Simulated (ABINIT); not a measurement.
# Hf2N (F-43m) in ABINIT: equation of state

How stiff is Hf2N in PBE, and what volume does it want? The cell is scaled to several volumes.

Everything below comes from runs of ABINIT 10.8.3 (patched build). Logs are shortened: lines on timing, memory, paths and dates and some standing lists are left out, and cuts for length are marked. The log counts tension as positive stress, the text compression.

### 1 The structure

It takes space group F-43m (No. 216, cubic). The conventional cell has a = 6.173 Å, b = 6.173 Å, c = 6.173 Å, α = 90.00°, β = 90.00°, γ = 90.00°. Hf (site symmetry -43m) is surrounded by 4 Hf at 2.67 Å. Hf (site symmetry -43m) has 4 Hf at 2.67 Å and 4 N at 2.67 Å as nearest neighbours. N (site symmetry -43m) is surrounded by 4 Hf at 2.67 Å.

The cell was built by a generator and needn't be a form met in nature.

### 2 Equation of state, PBE

The input, run.abi:

```
# Datasets: one volume each
ndtset 7
getwfk -1
scalecart1 3*0.9795861087
scalecart2 3*0.9864848297
scalecart3 3*0.9932883884
scalecart4 3*1.0000000000
scalecart5 3*1.0066227096
scalecart6 3*1.0131594038
scalecart7 3*1.0196128224

# Pseudopotentials
pp_dirpath "./"
pseudos "Hf.GGA_PBE-JTH.xml, N.GGA_PBE-JTH.xml"

# Structure
acell 3*1.0 Angstrom
rprim
     0.0000000000     3.0865200000     3.0865200000
     3.0865200000     0.0000000000     3.0865200000
     3.0865200000     3.0865200000     0.0000000000
ntypat 2
znucl 72 7
natom 3
typat 1 1 2
xred
     0.2500000000     0.2500000000     0.2500000000
     0.0000000000     0.0000000000     0.0000000000
     0.7500000000     0.7500000000     0.7500000000

# Plane-wave basis
ecut 26.0
pawecutdg 48.0
pawxcdev 0

# k points
kptopt 1
ngkpt 8 8 8
nshiftk 1
shiftk 0.0 0.0 0.0

# Exchange and correlation
ixc 11

# Bands and occupations
nband 19
occopt 3
tsmear 0.00183747

# SCF cycle
nstep 100
tolvrs 1.0e-9

# Output
iomode 3
prtwf 1
prtden 0
prteig 0
prtebands 0
enunit 2
```

Potentials or basis: JTH PAW PBE v2.0.

Launch:

```
> abinit run.abi > log 2>&1
```

run.abo:

```text
.Version 10.8.3 of ABINIT
 DATASET    1 : space group F-4 3 m (#216); Bravais cF (face-center cubic)
================================================================================
 Values of the parameters that define the memory need for DATASET  1.
     intxc =       0    ionmov =       0      iscf =      17    lmnmax =      18
     lnmax =       6     mgfft =      40  mpssoang =       3    mqgrid =    3001
     natom =       3  nloc_mem =       2    nspden =       1   nspinor =       1
    nsppol =       1      nsym =      24    n1xccc =       1    ntypat =       2
    occopt =       3   xclevel =       2
       mpw =        2378          nfft =       64000          nkpt =          29
 PAW method is used; the additional fine FFT grid is defined by:
   mgfftf=        54    nfftf =    157464
================================================================================
================================================================================
[... 71 lines left out ...]
 DATASET    7 : space group F-4 3 m (#216); Bravais cF (face-center cubic)
================================================================================
 Values of the parameters that define the memory need for DATASET  7.
     intxc =       0    ionmov =       0      iscf =      17    lmnmax =      18
     lnmax =       6     mgfft =      40  mpssoang =       3    mqgrid =    3001
     natom =       3  nloc_mem =       2    nspden =       1   nspinor =       1
    nsppol =       1      nsym =      24    n1xccc =       1    ntypat =       2
    occopt =       3   xclevel =       2
       mpw =        2698          nfft =       64000          nkpt =          29
 PAW method is used; the additional fine FFT grid is defined by:
   mgfftf=        54    nfftf =    157464
================================================================================
================================================================================

--------------------------------------------------------------------------------
------------- Echo of variables that govern the present computation ------------
--------------------------------------------------------------------------------
 -outvars: echo values of preprocessed input variables --------
            acell      1.8897261259E+00  1.8897261259E+00  1.8897261259E+00 Bohr
              amu      1.78490000E+02  1.40067400E+01
             ecut      2.60000000E+01 Hartree
           enunit           2
           getwfk          -1
              ixc          11
           jdtset        1    2    3    4    5    6    7
         kptrlatt        8    0    0      0    8    0      0    0    8
          kptrlen1     6.46421162E+01
          kptrlen2     6.50973574E+01
          kptrlen3     6.55463188E+01
          kptrlen4     6.59892128E+01
          kptrlen5     6.64262402E+01
          kptrlen6     6.68575915E+01
          kptrlen7     6.72834475E+01
            natom           3
            nband          19
           ndtset           7
            ngfft          40      40      40
[... 85 lines left out ...]

 chkinp: Checking input parameters for consistency, jdtset=   1.

 chkinp: Checking input parameters for consistency, jdtset=   2.
[... 40 lines left out ...]
 getcut: wavevector=  0.0000  0.0000  0.0000  ngfft=  54  54  54
         ecut(hartree)=     48.000   => boxcut(ratio)=   2.14354

--- Pseudopotential description ------------------------------------------------
- pspini: atom type   1  psp file is ./Hf.GGA_PBE-JTH.xml
 Pseudopotential format is: paw10
 basis_size (lnmax)=  6 (lmn_size= 18), orbitals=   0   0   1   1   2   2
 Spheres core radius: rc_sph= 2.41119446
 Shapefunction is SIN type: shapef(r)=[sin(pi*r/rshp)/(pi*r/rshp)]**2
 Radius for shape functions =  2.41119446
 Compensation charge density is not taken into account in XC energy/potential

- pspini: atom type   2  psp file is ./N.GGA_PBE-JTH.xml
 Pseudopotential format is: paw10
 basis_size (lnmax)=  4 (lmn_size=  8), orbitals=   0   0   1   1
 Spheres core radius: rc_sph= 1.20497474
 Shapefunction is SIN type: shapef(r)=[sin(pi*r/rshp)/(pi*r/rshp)]**2
 Radius for shape functions =  1.00243812
 Compensation charge density is not taken into account in XC energy/potential

   5.47376892E+03                                ecore*ucvol(ha*bohr**3)
--------------------------------------------------------------------------------

[... 1383 lines left out ...]
-Cartesian components of stress tensor (GPa)         [Pressure= -3.5256E+00 GPa]
- sigma(1 1)=  3.52555647E+00  sigma(3 2)=  0.00000000E+00
- sigma(2 2)=  3.52555647E+00  sigma(3 1)=  0.00000000E+00
- sigma(3 3)=  3.52555647E+00  sigma(2 1)=  0.00000000E+00

== END DATASET(S) ==============================================================
================================================================================

 -outvars: echo values of variables after computation  --------
            acell      1.8897261259E+00  1.8897261259E+00  1.8897261259E+00 Bohr
           etotal1    -1.0987292892E+02
           etotal2    -1.0987390094E+02
           etotal3    -1.0987444830E+02
           etotal4    -1.0987460358E+02
           etotal5    -1.0987441710E+02
           etotal6    -1.0987391557E+02
           etotal7    -1.0987311769E+02
            fcart1    -0.0000000000E+00 -0.0000000000E+00 -0.0000000000E+00
                      -0.0000000000E+00 -0.0000000000E+00 -0.0000000000E+00
                      -0.0000000000E+00 -0.0000000000E+00 -0.0000000000E+00
            fcart2    -5.8496620264E-30  1.9498873421E-30  1.9498873421E-30
                      -5.8496620264E-30  1.9498873421E-30  1.9498873421E-30
                       1.1699324053E-29 -3.8997746843E-30 -3.8997746843E-30
            fcart3     2.9532105834E-29  3.3889301777E-30 -3.2436903130E-29
                      -1.6944650889E-29  3.3889301777E-30  1.4039853593E-29
                      -1.2587454946E-29 -6.7778603554E-30  1.8397049536E-29
            fcart4     6.5400165610E-29  3.4623617088E-29 -1.3464739978E-28
[... 52 lines left out ...]
           xangst3     1.5329022383E+00  1.5329022383E+00  1.5329022383E+00
                       0.0000000000E+00  0.0000000000E+00  0.0000000000E+00
                       4.5987067148E+00  4.5987067148E+00  4.5987067148E+00
           xangst4     1.5432600000E+00  1.5432600000E+00  1.5432600000E+00
                       0.0000000000E+00  0.0000000000E+00  0.0000000000E+00
                       4.6297800000E+00  4.6297800000E+00  4.6297800000E+00
           xangst5     1.5534805628E+00  1.5534805628E+00  1.5534805628E+00
                       0.0000000000E+00  0.0000000000E+00  0.0000000000E+00
                       4.6604416885E+00  4.6604416885E+00  4.6604416885E+00
           xangst6     1.5635683815E+00  1.5635683815E+00  1.5635683815E+00
                       0.0000000000E+00  0.0000000000E+00  0.0000000000E+00
                       4.6907051445E+00  4.6907051445E+00  4.6907051445E+00
           xangst7     1.5735276843E+00  1.5735276843E+00  1.5735276843E+00
                       0.0000000000E+00  0.0000000000E+00  0.0000000000E+00
                       4.7205830529E+00  4.7205830529E+00  4.7205830529E+00
             xred      2.5000000000E-01  2.5000000000E-01  2.5000000000E-01
                       0.0000000000E+00  0.0000000000E+00  0.0000000000E+00
                       7.5000000000E-01  7.5000000000E-01  7.5000000000E-01
 Calculation completed.
```

Wall time 6.4 min (1 thread of Arm Neoverse V1, shared host); peak memory 0.22 GiB.

Results:

* Equilibrium volume: 19.58 Å³/atom
* Bulk modulus: 65 GPa
* Pressure derivative of the bulk modulus: 3.9 (rough: it moves with the points fitted)

Energy against volume, from the lowest point:
| volume (Å³/atom) | energy (meV/atom) |
| --- | --- |
| 18.427 | 15.19 |
| 18.819 | 6.37 |
| 19.211 | 1.41 |
| 19.603 | 0.00 |
| 19.995 | 1.69 |
| 20.387 | 6.24 |
| 20.779 | 13.48 |

Caveat: pressures at fixed basis lie under the slope of the energies.
